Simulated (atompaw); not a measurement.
**A PAW (atompaw) potential for promethium, from input to tests**

Do these settings give a usable potential? It is generated, then checked for scattering, ghosts and hardness.

Method: atompaw 4.2.0.5, PBE, scalar-relativistic.

## Step 1: The design

The settings as typed:

- element: promethium (Pm, Z = 61)
- type: PAW
- frozen core: [Kr] 4d10
- valence charge: 15
- reference configuration: 4f5 5s2 5p6 5d0 6s2 6p0
- partial waves: 5s (bound): rc 1.95 bohr; 6s (bound): rc 2.15 bohr; 5p (bound): rc 3.00 bohr; 6p (bound, empty): rc 3.00 bohr; 5d (bound, empty): rc 3.00 bohr; 5d channel at 1.95 Ry: rc 2.95 bohr; 4f (bound): rc 1.75 bohr; 4f channel at 1.25 Ry: rc 1.75 bohr
- local potential: bessel scheme, radius 1.34 bohr
- core correction: smooth core density matched at 2.50 bohr
- augmentation charge: sinc compensation charge, radius 2.75 bohr; PAW radius 3.00 bohr; waves and projectors: custom polynom gramschmidtortho

The outer shells as boxes (Hund's rule for the drawing; the calculation is spin-unpolarised):

```
[Kr] core
4d [↑↓][↑↓][↑↓][↑↓][↑↓]
4f [↑ ][↑ ][↑ ][↑ ][↑ ][  ][  ]
5s [↑↓]
5p [↑↓][↑↓][↑↓]
5d [  ][  ][  ][  ][  ]
6s [↑↓]
6p [  ][  ][  ]
```

An earlier all-electron run gives the scale for the radii.

All-electron outer shells of the reference configuration (PBE, scalar-relativistic, ld1.x):

| shell | level (eV) | outermost node (bohr) | outermost maximum (bohr) |
| --- | --- | --- | --- |
| 4p | -236.70 | 0.31 | 0.58 |
| 4d | -122.76 | 0.29 | 0.60 |
| 5s | -41.87 | 0.70 | 1.29 |
| 5p | -22.67 | 0.75 | 1.46 |
| 6s | -3.54 | 1.74 | 3.72 |
| 4f | -2.15 | – | 0.64 |
| 5d | -1.80 | 0.86 | 2.20 |
| 6p | -1.22 | 2.10 | 5.02 |

## Step 2: Generation

File Pm.input:

```
Pm 61
GGA-PBE scalarrelativistic loggrid 2001 logderivrange -5 5 251
6 6 5 4 0 0
6 1 0
5 2 0
4 3 5
0 0 0
c
c
c
c
v
v
c
c
c
v
v
c
c
v
v
3
3.00 2.75 1.34 2.50
n
n
y
1.95
n
y
1.25
n
custom polynom gramschmidtortho sinc
bessel
1.95
2.15
3.00
3.00
3.00
2.95
1.75
1.75
PWSCFOUT
UPFDX 0.0125d0 UPFXMIN -7.d0 UPFZMESH 61.d0
END
```

On the command line:

```sh
$ atompaw < Pm.input > Pm.log
```

What the program wrote to the file Pm (summary file):

```text
 Completed calculations for Pm (AE)

 Exchange-correlation type: GGA, Perdew-Burke-Ernzerhof

 Radial integration grid is logarithmic 
 r0 =   1.1058793E-04 h =   6.7458638E-03   n =      2001 rmax =   8.0000000E+01

 Scalar relativistic calculation

 AEatom converged in  57 iterations
   nz     =  61.00
   delta  =       1.641289256179E-15

 All Electron Orbital energies:         
  n  l      occupancy      energy
  1  0      2.0000000E+00 -3.3092408E+03
  2  0      2.0000000E+00 -5.3803790E+02
  3  0      2.0000000E+00 -1.1732819E+02
  4  0      2.0000000E+00 -2.3328206E+01
  5  0      2.0000000E+00 -3.0776446E+00
  6  0      2.0000000E+00 -2.6037680E-01
  2  1      6.0000000E+00 -4.8045542E+02
  3  1      6.0000000E+00 -9.9250283E+01
  4  1      6.0000000E+00 -1.7397065E+01
  5  1      6.0000000E+00 -1.6664010E+00
  6  1      0.0000000E+00 -8.9681363E-02
  3  2      1.0000000E+01 -7.4484697E+01
  4  2      1.0000000E+01 -9.0226417E+00
  5  2      0.0000000E+00 -1.3255915E-01
  4  3      5.0000000E+00 -1.5829904E-01

 Total energy
   Total                    :   -20041.13176808428398

 ---
 Completed calculations for Pm (SC)

 Exchange-correlation type: GGA, Perdew-Burke-Ernzerhof

 Radial integration grid is logarithmic 
 r0 =   1.1058793E-04 h =   6.7458638E-03   n =      2001 rmax =   8.0000000E+01

 Scalar relativistic calculation

 SCatom converged in   5 iterations
   nz     =  61.00
   delta  =       6.100767765024E-15

 Valence Electron Orbital energies:         
  n  l      occupancy      energy
   5  0      2.0000000E+00 -3.0776446E+00
   6  0      2.0000000E+00 -2.6037680E-01
   5  1      6.0000000E+00 -1.6664010E+00
   6  1      0.0000000E+00 -8.9681368E-02
   5  2      0.0000000E+00 -1.3255915E-01
   4  3      5.0000000E+00 -1.5829904E-01

 Total energy
   Total                    :   -20041.13176809407014
   Valence                  :     -568.87748335716833

 PAW parameters: 
       lmax =            3
         rc =    3.0147036244253580     
        irc =         1515
   rc_shape =    2.7615771102315416     
    rc_vloc =    1.3417196757318175     
    rc_core =    2.5126949783284545     
   Vloc: truncated form - Vps(r)=A.sin(qr)/r for r<rc
   Projector type: polynomial pseudization + Gram-Schmidt ortho.
   Sinc^2 compensation charge shape zeroed at   2.7616E+00

 Number of basis functions     8
 No.   n  nodes  l      Energy         Cp coeff         Occ
  1    5    4    0   -0.3077645E+01  0.1000000E+01  0.2000000E+01
  2    6    5    0   -0.2603768E+00  0.1237286E-01  0.2000000E+01
  3    5    3    1   -0.1666401E+01  0.1000000E+01  0.6000000E+01
  4    6    4    1   -0.8968137E-01  0.9842129E+00  0.0000000E+00
  5    5    2    2   -0.1325591E+00  0.1000000E+01  0.0000000E+00
  6  999    3    2    0.1950000E+01  0.2852549E+01  0.0000000E+00
  7    4    0    3   -0.1582990E+00  0.1000000E+01  0.5000000E+01
  8  999    1    3    0.1250000E+01  0.4929748E-01  0.0000000E+00

 Eigenvalues of overlap operator (in the basis of projectors):
    1        1.68690749E-01
    2        8.62981643E-01
    3        1.90240303E+00
    4        2.08709012E+00
    5        4.96479343E+00
    6        2.87827965E+02
    7        4.76520299E+02
    8        1.09277797E+03

 Orbital leakage outside PAW augmentation regions
   orb  is_core?  %out_of_sphere
   1 0    T           0.00
   2 0    T           0.00
   3 0    T           0.00
   4 0    T           0.00
   5 0    F           0.60
   6 0    F          82.57
   2 1    T           0.00
   3 1    T           0.00
   4 1    T           0.00
   5 1    F           3.17
   6 1    F          95.32
   3 2    T           0.00
   4 2    T           0.00
   5 2    F          48.64
   4 3    F           2.19

 Summary of PAW energies
   Total valence energy     :   -568.87748123065660
   Smooth energy            :     -2.20541872073128
   One center               :   -566.67206250992535
   Smooth kinetic           :     25.28352987018032
   Vloc energy              :    -21.93437235745427
   Smooth exch-corr         :     -8.82486687373098
   One-center xc            :   -448.42080149548559
```

Wall time 18 s (1 thread of Intel Xeon 6975P-C, shared host).

All-electron and pseudo partial waves u(r) = r·R(r), from the program's wave files:

```csv
r (bohr),6s AE,6s PS,5d AE,5d PS
0.115,-0.0063,-0.0711,0.1348,0.0003
0.231,-0.0834,-0.1396,0.0750,0.0024
0.346,0.0753,-0.2010,-0.1105,0.0078
0.462,0.1513,-0.2536,-0.2196,0.0181
0.577,0.1009,-0.2942,-0.2211,0.0342
0.692,-0.0074,-0.3215,-0.1517,0.0567
0.808,-0.1165,-0.3345,-0.0481,0.0861
0.923,-0.1956,-0.3325,0.0625,0.1216
1.038,-0.2379,-0.3160,0.1673,0.1626
1.154,-0.2458,-0.2858,0.2609,0.2084
1.269,-0.2258,-0.2440,0.3395,0.2567
1.385,-0.1850,-0.1919,0.4042,0.3064
1.500,-0.1309,-0.1329,0.4549,0.3549
1.615,-0.0688,-0.0691,0.4937,0.4007
1.731,-0.0026,-0.0026,0.5225,0.4425
1.846,0.0631,0.0632,0.5424,0.4782
1.962,0.1273,0.1273,0.5552,0.5073
2.077,0.1872,0.1872,0.5621,0.5290
2.192,0.2425,0.2425,0.5643,0.5434
2.308,0.2931,0.2931,0.5628,0.5511
2.423,0.3378,0.3378,0.5585,0.5528
2.538,0.3773,0.3773,0.5520,0.5497
2.654,0.4119,0.4119,0.5437,0.5430
2.769,0.4412,0.4412,0.5342,0.5341
2.885,0.4663,0.4663,0.5237,0.5237
3.000,0.4868,0.4868,0.5126,0.5126
```

## Step 3: Logarithmic derivatives

Taken from the files of the generation run. The phase is arctan(r·u′/u) with u = r·R, unwrapped, with energies in Ry. A pole is an energy at which the radial function vanishes at the test radius. The pseudo phase is shifted by a multiple of π to meet the all-electron one at the reference energy. Levels narrower than the energy grid can be missing from the poles. The last column is the largest difference on the grid between −1 and +1 Ry.

| channel | radius (bohr) | reference (Ry) | poles AE | poles PS | window around the reference with phases within 0.05 rad (Ry) | largest difference near zero (rad) |
| --- | --- | --- | --- | --- | --- | --- |
| s | 3.02 | -0.26 | -3.02, 2.55 | -3.02, 2.54 | the whole range | 0.000 |
| p | 3.02 | -0.09 | -1.49, 3.78 | -1.49, 3.47 | below 4.2 | 0.015 |
| d | 3.02 | -0.13 | 0.67 | 0.67 | the whole range | 0.000 |
| f | 3.02 | -0.16 | -0.11, 3.31 | -0.11, 3.33 | the whole range | 0.000 |

Phases (rad) along the scan:

```
E (Ry)    p AE    p PS    d AE    d PS
 -5.00   1.409   1.409   1.419   1.419
 -4.52   1.399   1.399   1.411   1.411
 -4.04   1.385   1.385   1.401   1.401
 -3.56   1.367   1.367   1.389   1.389
 -3.08   1.341   1.341   1.374   1.374
 -2.60   1.295   1.295   1.354   1.354
 -2.12   1.151   1.151   1.326   1.326
 -1.64  -1.354  -1.354   1.283   1.283
 -1.16  -1.716  -1.716   1.205   1.205
 -0.68  -1.811  -1.811   1.000   1.000
 -0.20  -1.909  -1.909  -0.203  -0.203
  0.28  -2.078  -2.078  -1.379  -1.379
  0.76  -2.522  -2.527  -1.597  -1.597
  1.24  -3.653  -3.676  -1.707  -1.707
  1.72  -4.287  -4.303  -1.815  -1.815
  2.20  -4.497  -4.512  -1.990  -1.990
  2.68  -4.597  -4.613  -2.490  -2.490
  3.16  -4.657  -4.678  -3.789  -3.790
  3.64  -4.701  -4.731  -4.338  -4.340
  4.12  -4.737  -4.785  -4.512  -4.514
  4.60  -4.771  -4.862  -4.596  -4.598
```

## Step 4: Plane-wave convergence, by spherical Bessel functions

This step uses the generator's waves and projectors in a separate script. Basis: spherical Bessel functions vanishing at 20 bohr, q² up to the cutoff; potential fixed at the reference.

All-electron valence levels (Ry): 5s -3.0776, 6s -0.2604, 5p -1.6664, 6p -0.0897, 5d -0.1326, 4f -0.1583. The lowest levels of each channel (Ry) by cutoff; the last column sums, over occupied levels, occupation times the distance from the level at 400 Ry. A positive value at high cutoff is not a bound level.

```
cutoff (Ry)     s #1     s #2     p #1     p #2     d #1     f #1  Σ f·Δε (mRy)
          8  -3.0738  -0.2595  -1.6650  -0.0895  -0.1307   0.0900        1259.3
         15  -3.0773  -0.2603  -1.6663  -0.0896  -0.1324   0.0900        1242.9
         21  -3.0776  -0.2604  -1.6664  -0.0896  -0.1325   0.0899        1241.1
         35  -3.0776  -0.2604  -1.6664  -0.0896  -0.1326  -0.1527          28.0
         45  -3.0776  -0.2604  -1.6664  -0.0896  -0.1326  -0.1554          14.4
         55  -3.0776  -0.2604  -1.6664  -0.0896  -0.1326  -0.1566           8.4
         60  -3.0777  -0.2604  -1.6664  -0.0896  -0.1326  -0.1574           4.6
         80  -3.0777  -0.2604  -1.6664  -0.0896  -0.1326  -0.1581           1.1
         90  -3.0777  -0.2604  -1.6664  -0.0896  -0.1326  -0.1581           0.8
        110  -3.0777  -0.2604  -1.6664  -0.0896  -0.1326  -0.1583           0.2
        400  -3.0777  -0.2604  -1.6664  -0.0896  -0.1326  -0.1583           0.0
```

The sum stays within 10 mRy from 55 Ry and within 1 mRy from 90 Ry. The sum leaves out empty levels, which can need more. Ghost test: no level below the all-electron spectrum of its channel (s, p, d, f tested).

## Step 5: Summary of results

| quantity | value |
| --- | --- |
| cutoffs for 10 and 1 mRy, occupied levels | 55 Ry and 90 Ry |
| bound ghosts | none found |
| largest phase difference near zero energy, channels read | 0.015 rad |
| lowest eigenvalue of the overlap (Bessel basis) | 0.105 (s) |
| share of valence orbitals outside the PAW sphere | 5s 1 %, 6s 83 %, 5p 3 %, 6p 95 %, 5d 49 %, 4f 2 % |
| UPF file | written |

By its cutoff, 55 Ry for the looser tolerance, it is of middling hardness. The slowest occupied level is 4f: taken alone it needs 60 Ry to come within 1 mRy, against 10 Ry for 5s. The Bessel-basis test finds no level below the valence levels. Near zero energy the phases of the channels with partial waves agree within 0.015 rad. These are tests on the free atom; a crystal test is still owed.
